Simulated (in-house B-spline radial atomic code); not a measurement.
# Excited states and polarisability of Md³³⁺ by several methods

One table from this session's results is given with a row withheld; the runs are named, their logs left out.

The numbers are computed with in-house B-spline radial atomic code version 1 (linear response of a closed shell, each method with its own adiabatic kernel; spin-free one-electron X2C, finite nucleus; B-spline basis; no spin-orbit coupling, no double excitations; only terms of natural parity, (−1)^L, with L up to 3 are computed), except any that are marked as measured or tabulated.

## What is computed

- element: mendelevium (Z = 101)
- charge: +33
- configuration: [Xe] 4f14
- runs: TDHF; PBE; LC-ωPBE; CAM-B3LYP; PBE0; B97-1

Outer shells as boxes (Hund's rule):

Md³³⁺
```
[Xe] core
4f [↑↓][↑↓][↑↓][↑↓][↑↓][↑↓][↑↓]
```

Set-up of the first run:

Input settings:

```ini
Z = 101
electrons = 68.0
configuration = [Xe] 4f14
hamiltonian = x2c
method = hf
box_radius = 3.74
rms_radius = 5.892056891708521
intervals = 64
```

Started as:

```console
$ python run_td.py task.json out
```

One command runs all members of the session, one after another, from task.json.

Steps of the session up to this table: TDHF.

One of the session's tables, all rows but one given; the rest of the session is left out.

It belongs to the step «TDHF». 

| state | full (eV) | Tamm-Dancoff (eV) |
| --- | --- | --- |
| 5p→5d ³P | 174.22 | 174.37 |
| 5p→5d ³F | 176.64 | 177.09 |
| 5p→5d ¹F | 183.60 | 183.74 |
| 5p→5d ¹P | 205.18 | 208.24 |
| 5p→5f ³D | 348.92 | 349.01 |
| 5p→5f ¹D | 368.98 | 369.53 |
| 5s→5d ³D | ? | ? |
| 5s→5d ¹D | 374.99 | 375.06 |
| 5p→6s ³P | 398.87 | 398.89 |
| 5p→6s ¹P | 401.26 | 401.30 |
| 5p→6p ³S | 475.52 | 475.55 |
| 5p→6p ³D | 480.45 | 480.48 |
| 5p→6p ¹D | 482.05 | 482.07 |
| 5p→6p ¹S | 487.87 | 488.29 |

**Question.** Estimate the row for 5s→5d ³D.

**Answer.** full (eV): 374.34; Tamm-Dancoff (eV): 374.36. In the column «full (eV)» it lies between 5p→5f ¹D (368.98) and 5s→5d ¹D (374.99).

Run times: 6 timed runs behind this took 2.3 to 3.4 s of wall time each (median 2.9 s), on one thread of Intel Xeon 6975P-C (Granite Rapids). The hosts were shared with other jobs, which can slow a run.
